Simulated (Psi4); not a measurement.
# TiHCl3O (SMILES Cl[Ti](Cl)(Cl)O) at HSE06/def2-SVP, part 2 of 2

Psi4 1.11.

## (3) The distorted shape: the energy at HSE06/def2-SVP

calc.py reads:

```python
import psi4

psi4.set_memory('2200 MB')
psi4.set_num_threads(1)
psi4.set_output_file('output.dat', False)

m = psi4.geometry("""
0 1
Cl    -2.868195    -1.218421     2.524392
Ti    -0.080580    -0.347470    -0.093680
Cl     1.757320    -1.362960     0.488070
Cl    -0.693400    -0.978720    -2.087950
O      0.191890     1.375840    -0.087440
H      0.454040     2.144630     0.420190
units angstrom
symmetry c1
""")

psi4.set_options({
    'puream': True,
    'e_convergence': 1e-09,
    'd_convergence': 1e-08,
    'scf_type': 'pk',
    'dft_radial_points': 99,
    'dft_spherical_points': 590,
})

result, w = psi4.energy('hse06/def2-SVP', return_wfn=True)
print(f'hse06/def2-SVP energy: {result:.10f} Eh')
for k, v in sorted(psi4.core.scalar_variables().items()):
    print(f'{k:45s} {v:18.10f}')
```

Started as:

```
$ python calc.py
```

output.dat:

```text
Psi4 1.11 release

   => Loading Basis Set <=

    Name: DEF2-SVP
    Role: ORBITAL
    Keyword: BASIS

         ---------------------------------------------------------
                                   SCF
                              RKS Reference
                        1 Threads,   2098 MiB Core
         ---------------------------------------------------------

  ==> Geometry <==

    Molecular point group: c1
    Full point group: C1

    Geometry (in Angstrom), charge = 0, multiplicity = 1:

       Center              X                  Y                   Z               Mass
    ------------   -----------------  -----------------  -----------------  -----------------
         CL          -2.494762493303    -0.529694020245     2.366245997846    34.968852682000
         TI           0.292852506697     0.341256979755    -0.251826002154    47.947941980000
         CL           2.130752506697    -0.674233020245     0.329923997846    34.968852682000
         CL          -0.319967493303    -0.289993020245    -2.246096002154    34.968852682000
         O            0.565322506697     2.064566979755    -0.245586002154    15.994914619570
         H            0.827472506697     2.833356979755     0.262043997846     1.007825032230

  Running in c1 symmetry.

  Rotational constants: A =      0.05134  B =      0.02567  C =      0.02173 [cm^-1]
  Rotational constants: A =   1539.08714  B =    769.55126  C =    651.34844 [MHz]
  Nuclear repulsion =  463.506170961018768

  Charge       = 0
  Multiplicity = 1
  Electrons    = 82
  Nalpha       = 41
  Nbeta        = 41

  ==> Algorithm <==

  SCF Algorithm Type is PK.
  DIIS enabled.
  MOM disabled.
  Fractional occupation disabled.
  Guess Type is SAD.
  Energy threshold   = 1.00e-09
  Density threshold  = 1.00e-08
  Integral threshold = 1.00e-12

  ==> Primary Basis <==

  Basis Set: DEF2-SVP
    Blend: DEF2-SVP
    Number of shells: 44
    Number of basis functions: 104
    Number of Cartesian functions: 113
    Spherical Harmonics?: true
    Max angular momentum: 3

  ==> DFT Potential <==

   => LibXC <=

    Version 7.1.2

   => Composite Functional: HSE06 <=

    HSE06 Hyb-GGA Exchange-Correlation Functional

    Deriv               =              1
    GGA                 =           TRUE
    Meta                =          FALSE

    Exchange Hybrid     =           TRUE
    MP2 Hybrid          =          FALSE

   => Exchange Functionals <=

    1.0000   short-range part of the PBE (default w=0 gives PBEh) [omega = 0.1100]
    -0.2500   short-range part of the PBE (default w=0 gives PBEh) [omega = 0.1100]

   => Exact (HF) Exchange <=

    -0.2500            HF,LR [omega = 0.1100]
    0.2500               HF

   => Correlation Functionals <=

    1.0000   Perdew, Burke & Ernzerhof

   => LibXC Density Thresholds  <==

    XC_HYB_GGA_XC_HSE06:  1.00E-15

   => Molecular Quadrature <=

    Radial Scheme          =       TREUTLER
    Pruning Scheme         =           NONE
    Nuclear Scheme         =       TREUTLER

    Blocking Scheme        =         OCTREE
    BS radius alpha        =              1
    Pruning alpha          =              1
    Radial Points          =             99
    Spherical Points       =            590
    Total Points           =         337744
    Total Blocks           =           2572
    Max Points             =            256
    Max Functions          =             91
    Weights Tolerance      =       1.00E-15

  ==> Integral Setup <==

  Using in-core PK algorithm.
   Calculation information:
      Number of atoms:                   6
      Number of AO shells:              44
      Number of primitives:            100
      Number of atomic orbitals:       113
      Number of basis functions:       104

      Integral cutoff                 1.00e-12
      Number of threads:                 1

  Performing in-core PK
  Using 44725590 doubles for integral storage.
  We computed 302716 shell quartets total.
  Whereas there are 490545 unique shell quartets.

  Computing range-separated integrals for PK
  We computed 302716 wK shell quartets total.
  Whereas there are 490545 wK unique shell quartets.

  ==> DiskJK: Disk-Based J/K Matrices <==

    J tasked:                  Yes
    K tasked:                  Yes
    wK tasked:                 Yes
    Omega:               1.100E-01
    Memory [MiB]:              978
    Schwarz Cutoff:          1E-12

  Cached 100.0% of DFT collocation blocks in 0.581 [GiB].

  Minimum eigenvalue in the overlap matrix is 1.8163452334E-02.
  Reciprocal condition number of the overlap matrix is 4.8080033163E-03.
    Using symmetric orthogonalization.

  ==> Pre-Iterations <==

  SCF Guess: Superposition of Atomic Densities via on-the-fly atomic UHF (no occupation information).

   -------------------------
    Irrep   Nso     Nmo
   -------------------------
     A        104     104
   -------------------------
    Total     104     104
   -------------------------

  ==> Iterations <==

                        Total Energy        Delta E     RMS |[F,P]|

   @RKS iter SAD: -2303.83789671944260   -2.30384e+03   0.00000e+00
   @RKS iter   1: -2304.19810087259248   -3.60204e-01   9.33112e-03 ADIIS/DIIS
   @RKS iter   2: -2279.37211190360949    2.48260e+01   5.04760e-02 ADIIS/DIIS
   @RKS iter   3: -2300.80356887710332   -2.14315e+01   2.86250e-02 ADIIS/DIIS
   @RKS iter   4: -2304.37994172077606   -3.57637e+00   9.20642e-03 ADIIS/DIIS
   @RKS iter   5: -2292.54420597442368    1.18357e+01   3.15339e-02 ADIIS/DIIS
   @RKS iter   6: -2293.60138278097793   -1.05718e+00   2.92378e-02 ADIIS/DIIS
   @RKS iter   7: -2293.57694884416924    2.44339e-02   2.94295e-02 ADIIS/DIIS
   @RKS iter   8: -2293.71155305677030   -1.34604e-01   2.95965e-02 ADIIS/DIIS
   @RKS iter   9: -2293.97872167304331   -2.67169e-01   2.98220e-02 ADIIS/DIIS
   @RKS iter  10: -2293.97619589896749    2.52577e-03   2.98242e-02 ADIIS/DIIS
   @RKS iter  11: -2293.96960816652927    6.58773e-03   2.98352e-02 ADIIS/DIIS
   @RKS iter  12: -2304.08164655148039   -1.01120e+01   1.01698e-02 ADIIS/DIIS
   @RKS iter  13: -2294.11170205952794    9.96994e+00   3.01489e-02 ADIIS/DIIS
   @RKS iter  14: -2294.68804303639854   -5.76341e-01   3.05762e-02 ADIIS/DIIS
   @RKS iter  15: -2299.26282995030715   -4.57479e+00   3.34210e-02 ADIIS/DIIS
   @RKS iter  16: -2304.41816943426920   -5.15534e+00   8.51395e-03 ADIIS/DIIS
   @RKS iter  17: -2304.59716522495410   -1.78996e-01   5.24833e-03 ADIIS/DIIS
   @RKS iter  18: -2304.71543453264439   -1.18269e-01   2.03263e-03 ADIIS/DIIS
   @RKS iter  19: -2304.02389928328694    6.91535e-01   1.12311e-02 ADIIS/DIIS
   @RKS iter  20: -2304.25313395536023   -2.29235e-01   8.94883e-03 ADIIS/DIIS
   @RKS iter  21: -2304.74210776710106   -4.88974e-01   1.06777e-03 ADIIS/DIIS
   @RKS iter  22: -2304.75265254284977   -1.05448e-02   9.79209e-05 DIIS
   @RKS iter  23: -2304.75273406703400   -8.15242e-05   4.57167e-05 DIIS
   @RKS iter  24: -2304.75274856943452   -1.45024e-05   9.23466e-06 DIIS
   @RKS iter  25: -2304.75274935600191   -7.86567e-07   2.62878e-06 DIIS
   @RKS iter  26: -2304.75274942931992   -7.33180e-08   2.99882e-06 DIIS
   @RKS iter  27: -2304.75274952401969   -9.46998e-08   1.36975e-06 DIIS
   @RKS iter  28: -2304.75274952295285    1.06684e-09   2.08990e-07 DIIS
   @RKS iter  29: -2304.75274952325935   -3.06500e-10   1.87805e-07 DIIS
   @RKS iter  30: -2304.75274952355130   -2.91948e-10   1.12410e-08 DIIS
   @RKS iter  31: -2304.75274952355039    9.09495e-13   5.89935e-09 DIIS
  Energy and wave function converged.

  ==> Post-Iterations <==

   Electrons on quadrature grid:
      Ntotal   =   81.9999994763 ; deviation = -5.237e-07

    Orbital Energies [Eh]
    ---------------------

    Doubly Occupied:

       1A   -179.277832     2A   -101.716800     3A   -101.713508
       4A   -101.576315     5A    -20.156545     6A    -19.291232
       7A    -16.840006     8A    -16.838929     9A    -16.838608
      10A     -9.562203    11A     -9.558966    12A     -9.417220
      13A     -7.296867    14A     -7.294440    15A     -7.293761
      16A     -7.293752    17A     -7.291224    18A     -7.290367
      19A     -7.156221    20A     -7.147710    21A     -7.147676
      22A     -2.544934    23A     -1.649399    24A     -1.640619
      25A     -1.635363    26A     -1.049412    27A     -0.858117
      28A     -0.851604    29A     -0.697817    30A     -0.587277
      31A     -0.440291    32A     -0.433525    33A     -0.423598
      34A     -0.414274    35A     -0.393859    36A     -0.378197
      37A     -0.373957    38A     -0.361115    39A     -0.241410
      40A     -0.226920    41A     -0.226773

    Virtual:

      42A     -0.197424    43A     -0.180131    44A     -0.169469
      45A     -0.149174    46A     -0.135125    47A     -0.049498
      48A      0.012462    49A      0.052614    50A      0.129601
      51A      0.134185    52A      0.156116    53A      0.432563
      54A      0.437291    55A      0.456282    56A      0.502617
      57A      0.522431    58A      0.562457    59A      0.572242
      60A      0.578043    61A      0.617508    62A      0.682338
      63A      0.694312    64A      0.708797    65A      0.713820
      66A      0.715925    67A      0.760121    68A      0.773187
      69A      0.776849    70A      0.811152    71A      0.855126
      72A      0.856200    73A      0.857304    74A      0.870173
      75A      0.870262    76A      0.871060    77A      0.890969
      78A      0.900205    79A      0.910282    80A      0.937091
      81A      0.947133    82A      0.951527    83A      0.956510
      84A      0.989234    85A      1.004435    86A      1.098804
      87A      1.151654    88A      1.216666    89A      1.273770
      90A      1.313244    91A      1.385489    92A      1.459313
      93A      1.517444    94A      1.582222    95A      1.618245
      96A      1.654962    97A      1.680819    98A      1.779250
      99A      2.194637   100A      2.622491   101A      2.632190
     102A      2.934309   103A      2.959854   104A      3.686236

    Final Occupation by Irrep:
              A
    DOCC [    41 ]
    NA   [    41 ]
    NB   [    41 ]

  @RKS Final Energy: -2304.75274952355039

   => Energetics <=

    Nuclear Repulsion Energy =            463.5061709610187677
    One-Electron Energy =               -4096.1498884370112137
    Two-Electron Energy =                1431.1707764519126158
    DFT Exchange-Correlation Energy =    -103.2798084994705761
    Empirical Dispersion Energy =           0.0000000000000000
    VV10 Nonlocal Energy =                  0.0000000000000000
    Total Energy =                      -2304.7527495235503920

Computation Completed

Properties will be evaluated at   0.000000,   0.000000,   0.000000 [a0]

Properties computed using the SCF density matrix

 Multipole Moments:

 ------------------------------------------------------------------------------------
     Multipole            Electronic (a.u.)      Nuclear  (a.u.)        Total (a.u.)
 ------------------------------------------------------------------------------------

 L = 1.  Multiply by 2.5417464519 to convert [e a0] to [Debye]
 Dipole X            :          1.6763208            0.3121649            1.9884857
 Dipole Y            :         -1.3198644            2.7607110            1.4408466
 Dipole Z            :         -2.0398346            0.7718432           -1.2679915
 Magnitude           :                                                    2.7636781

 ------------------------------------------------------------------------------------

	total time  =         47 seconds =       0.78 minutes
```

Standard output:

```text
hse06/def2-SVP energy: -2304.7527495236 Eh
CURRENT ENERGY                                  -2304.7527495236
CURRENT REFERENCE ENERGY                        -2304.7527495236
DD SOLVATION ENERGY                                 0.0000000000
DFT FUNCTIONAL TOTAL ENERGY                     -2304.7527495236
DFT TOTAL ENERGY                                -2304.7527495236
DFT VV10 ENERGY                                     0.0000000000
DFT XC ENERGY                                    -103.2798084995
GRID ELECTRONS ALPHA                               40.9999997381
GRID ELECTRONS BETA                                40.9999997381
GRID ELECTRONS TOTAL                               81.9999994763
NUCLEAR REPULSION ENERGY                          463.5061709610
ONE-ELECTRON ENERGY                             -4096.1498884370
PCM POLARIZATION ENERGY                             0.0000000000
PE ENERGY                                           0.0000000000
SCF ITERATION ENERGY                            -2304.7527495236
SCF ITERATIONS                                     31.0000000000
SCF TOTAL ENERGY                                -2304.7527495236
TWO-ELECTRON ENERGY                              1431.1707764519
XC GRID RADIAL POINTS                              99.0000000000
XC GRID SPHERICAL POINTS                          590.0000000000
XC GRID TOTAL POINTS                           337744.0000000000
```

Run time: 49 s. Hardware: 1 thread of Intel Xeon 6975P-C (Granite Rapids), shared host; peak memory 1.2 GiB.

## (4) Summary of results

What follows sums up all 2 parts.

At HSE06/def2-SVP:

```
                                                           quantity           value
                                          first shape: total energy  -2304.90261 Eh
                                         first shape: dipole moment          2.74 D
                                           first shape: HOMO energy        -8.70 eV
                                           first shape: LUMO energy        -3.62 eV
                                         first shape: HOMO–LUMO gap         5.07 eV
                              first shape: largest force on an atom      0.717 eV/Å
                                      distorted shape: total energy  -2304.75275 Eh
                                     distorted shape: dipole moment          7.02 D
                                       distorted shape: HOMO energy        -6.17 eV
                                       distorted shape: LUMO energy        -5.37 eV
                                     distorted shape: HOMO–LUMO gap         0.80 eV
energy change with the Cl1–Ti2 bond stretched from 2.179 to 3.922 Å        4.078 eV
```

**Reading.** One bond (distorted shape) is far stretched, which a spin-restricted single reference describes badly; a broken-symmetry solution may lie lower. With the Cl1–Ti2 bond stretched from 2.179 to 3.922 Å the energy rises by 4.08 eV (94 kcal/mol). The first shape isn't relaxed at this level, so the change isn't measured from a minimum. A restricted reference can't describe the breaking bond well at this length. The largest force (first shape) is 0.72 eV/Å: the shape isn't a stationary point for this species at this level.
